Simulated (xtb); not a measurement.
# InHSCl2 (SMILES [SH][In]([Cl])[Cl]) at 3 levels

Aim: a comparison of 3 runs (GFN2-xTB, GFN0-xTB, GFN1-xTB) of InHSCl2. 

The calculation is run with xtb 6.7.1.

## 1. The structure to begin with

InHSCl2: 5 atoms, total charge 0, spin state singlet. SMILES: `[SH][In]([Cl])[Cl]`. The S1–H5 distance was set to 2.959 Å, away from the relaxed value. At this shape the atoms don't form one bonded unit as the SMILES string has it.

Bond lengths: S1–In2 2.354 Å, In2–Cl3 2.303 Å, In2–Cl4 2.309 Å. Angles: S1–In2–Cl3 121.9°, S1–In2–Cl4 121.0°, Cl3–In2–Cl4 117.1°.

## 2. Energy and forces at GFN2-xTB (run 1)

File xcontrol:

```
$chrg 0
$spin 0
$end
```

File coord:

```
$coord
      2.316518880146      3.151418779267      3.029771439447  s
      3.132313648147     -1.020340613457      1.721514043368  in
      6.600528004673     -3.236233467193      3.134651239363  cl
      0.460618853151     -3.067669896876     -1.054115688482  cl
     -2.313591694379      3.428719080521     -0.094108361006  h
$end
```

The run is started by

```console
$ xtb --grad --input xcontrol -- coord > xtb.out
```

What it wrote:

```text
* xtb version 6.7.1
[...]
          :  # basis functions                  41          :
[...]
          :  # electrons                        24          :
[...]
          :  Hamiltonian                  GFN2-xTB          :
[...]
          :  net charge                          0          :
          :  unpaired electrons                  0          :
[...]
   *** convergence criteria satisfied after 22 iterations ***
[...]
         ::                     SUMMARY                     ::
         :::::::::::::::::::::::::::::::::::::::::::::::::::::
         :: total energy             -14.078541044448 Eh    ::
         :: gradient norm              0.031791066853 Eh/a0 ::
         :: HOMO-LUMO gap              0.153425547649 eV    ::
         ::.................................................::
         :: SCC energy               -14.089572683458 Eh    ::
         :: -> isotropic ES            0.014836596759 Eh    ::
         :: -> anisotropic ES         -0.000001575469 Eh    ::
         :: -> anisotropic XC          0.001861894580 Eh    ::
         :: -> dispersion             -0.004450045945 Eh    ::
         :: repulsion energy           0.011031639009 Eh    ::
         :: add. restraining           0.000000000000 Eh    ::
         :: total charge               0.000000000171 e     ::
         :::::::::::::::::::::::::::::::::::::::::::::::::::::
[...]
        12        1.9022           -0.4140375             -11.2665 (HOMO)
        13        0.0978           -0.4083992             -11.1131 (LUMO)
[...]
     #   Z          covCN         q      C6AA      α(0)
     1  16 s        0.862    -0.044   140.931    20.080
     2  49 in       2.436     0.174   284.320    32.546
     3  17 cl       0.787    -0.101   102.174    15.463
     4  17 cl       0.787    -0.146   103.581    15.569
     5   1 h        0.000     0.118     4.057     3.683
[...]
molecular dipole:
                 x           y           z       tot (Debye)
 q only:       -0.569       0.864      -0.011
   full:       -0.339       0.351      -0.080       1.256
molecular quadrupole (traceless):
[...]
          | TOTAL ENERGY              -14.078541044448 Eh   |
          | GRADIENT NORM               0.031791066853 Eh/α |
          | HOMO-LUMO GAP               0.153425547649 eV   |
           -------------------------------------------------
[...]
```

Standard error:

```text
normal termination of xtb
```

It took 0.042 s on 1 thread of AMD EPYC 9R14 (Zen 4), shared host.

## 3. Energy and gradient at GFN0-xTB (run 2)

File geom.xyz:

```xyz
5
Cl2HInS
S      1.225849     1.667659     1.603286
In     1.657549    -0.539941     0.910986
Cl     3.492849    -1.712541     1.658786
Cl     0.243749    -1.623341    -0.557814
H     -1.224300     1.814400    -0.049800
```

The run is started by

```console
$ xtb --gfn 0 --grad --json -- geom.xyz | tee out.txt
```

What it wrote:

```text
* xtb version 6.7.1
[...]
          :  # basis functions                  42          :
[...]
          :  # electrons                        24          :
[...]
 Zeroth order Hamiltonian       ...        0 min,  0.000 sec ( 12.775%)
[...]
         ::                     SUMMARY                     ::
         :::::::::::::::::::::::::::::::::::::::::::::::::::::
         :: total energy             -13.619206525734 Eh    ::
         :: gradient norm              0.031019166075 Eh/a0 ::
         :: HOMO-LUMO gap              0.280350058618 eV    ::
         ::.................................................::
         :: H0 energy                -13.573623829595 Eh    ::
         :: repulsion energy           0.012758959817 Eh    ::
         :: electrostat energy        -0.056749880679 Eh    ::
         :: -> Gsolv                   0.000000000000 Eh    ::
         ::    -> Gsasa                0.000000000000 Eh    ::
         ::    -> Gshift               0.000000000000 Eh    ::
         :: dispersion energy         -0.001591775278 Eh    ::
         :: short-range corr.          0.000000000000 Eh    ::
         :: add. restraining           0.000000000000 Eh    ::
         :: total charge              -0.000000000000 e     ::
         :::::::::::::::::::::::::::::::::::::::::::::::::::::
[...]
        12        1.9912           -0.4202112             -11.4345 (HOMO)
        13        0.0088           -0.4099085             -11.1542 (LUMO)
[...]
     #   Z          covCN         q      C6AA      α(0)
     1  16 S        0.862    -0.117   143.758    20.283
     2  49 In       2.436     0.439   284.301    32.382
     3  17 Cl       0.787    -0.195   103.152    15.524
     4  17 Cl       0.787    -0.203   103.429    15.545
     5   1 H        0.000     0.077     5.019     4.097
[...]
          | TOTAL ENERGY              -13.619206525734 Eh   |
          | GRADIENT NORM               0.031019166075 Eh/α |
          | HOMO-LUMO GAP               0.280350058618 eV   |
           -------------------------------------------------
[...]
```

Standard error:

```text
normal termination of xtb
```

It took 0.038 s on 1 thread of AMD EPYC 9R14 (Zen 4), shared host.

## 4. Energy and forces at GFN1-xTB (run 3)

File mol.xyz:

```xyz
5
Cl2HInS
S      1.22584900     1.66765900     1.60328600
In     1.65754900    -0.53994100     0.91098600
Cl     3.49284900    -1.71254100     1.65878600
Cl     0.24374900    -1.62334100    -0.55781400
H     -1.22430000     1.81440000    -0.04980000
```

The run is started by

```console
$ xtb mol.xyz --grad -c 0 --json --gfn 1 -P 1 > out.txt 2> xtb.err
```

What it wrote:

```text
* xtb version 6.7.1
[...]
          :  # basis functions                  42          :
[...]
          :  # electrons                        24          :
[...]
          :  Hamiltonian                  GFN1-xTB          :
[...]
          :  net charge                          0          :
          :  unpaired electrons                  0          :
[...]
   *** convergence criteria satisfied after 21 iterations ***
[...]
         ::                     SUMMARY                     ::
         :::::::::::::::::::::::::::::::::::::::::::::::::::::
         :: total energy             -14.203973346275 Eh    ::
         :: gradient norm              0.038640023215 Eh/a0 ::
         :: HOMO-LUMO gap              0.617191354075 eV    ::
         ::.................................................::
         :: SCC energy               -14.226732733588 Eh    ::
         :: -> electrostatic           0.006445257509 Eh    ::
         :: repulsion energy           0.025132114618 Eh    ::
         :: dispersion energy         -0.002372727305 Eh    ::
         :: halogen bond corr.         0.000000000000 Eh    ::
         :: add. restraining           0.000000000000 Eh    ::
         :: total charge               0.000000001084 e     ::
         :::::::::::::::::::::::::::::::::::::::::::::::::::::
[...]
        12        2.0000           -0.4411382             -12.0040 (HOMO)
        13        0.0000           -0.4184568             -11.3868 (LUMO)
[...]
     #   Z sym  total        # sym  WBO       # sym  WBO       # sym  WBO
 ---------------------------------------------------------------------------
     1  16 S    2.220 --     2 In   0.958     5 H    0.869     3 Cl   0.200
                             4 Cl   0.193
     2  49 In   2.750 --     1 S    0.958     3 Cl   0.855     4 Cl   0.841
     3  17 Cl   1.201 --     2 In   0.855     1 S    0.200     4 Cl   0.146
     4  17 Cl   1.194 --     2 In   0.841     1 S    0.193     3 Cl   0.146
     5   1 H    0.978 --     1 S    0.869
 ---------------------------------------------------------------------------
[...]
          | TOTAL ENERGY              -14.203973346275 Eh   |
          | GRADIENT NORM               0.038640023215 Eh/α |
          | HOMO-LUMO GAP               0.617191354075 eV   |
           -------------------------------------------------
[...]
```

Standard error:

```text
normal termination of xtb
```

Run time: 0.034 s. Hardware: 1 thread of AMD EPYC 9R14 (Zen 4), shared host.

## 5. Overview of the runs

```csv
run,level,energy (Eh),dipole moment (D),HOMO energy (eV),LUMO energy (eV),wall time
1,GFN2-xTB,-14.078541,1.26,-11.27,-11.11,0.042 s
2,GFN0-xTB,-13.619207,8.95,-11.43,-11.15,0.038 s
3,GFN1-xTB,-14.203973,2.11,-12.00,-11.39,0.034 s
```

## 6. What came out

| quantity | value |
| --- | --- |
| run 3: total energy | -14.20397 Eh |
| run 3: dipole moment | 2.11 D |
| run 3: HOMO energy | -12.00 eV |
| run 3: LUMO energy | -11.39 eV |
| run 3: HOMO–LUMO gap | 0.62 eV |
| run 3: dispersion energy | -6.23 kJ/mol |
| run 3: largest force on an atom | 1.363 eV/Å |

What this shows: The dipole moment runs from 1.26 D (GFN2-xTB) to 8.95 D (GFN0-xTB). The HOMO–LUMO gap runs from 0.15 eV (GFN2-xTB) to 0.62 eV (GFN1-xTB). All runs together took 0.11 s, the longest 0.042 s.
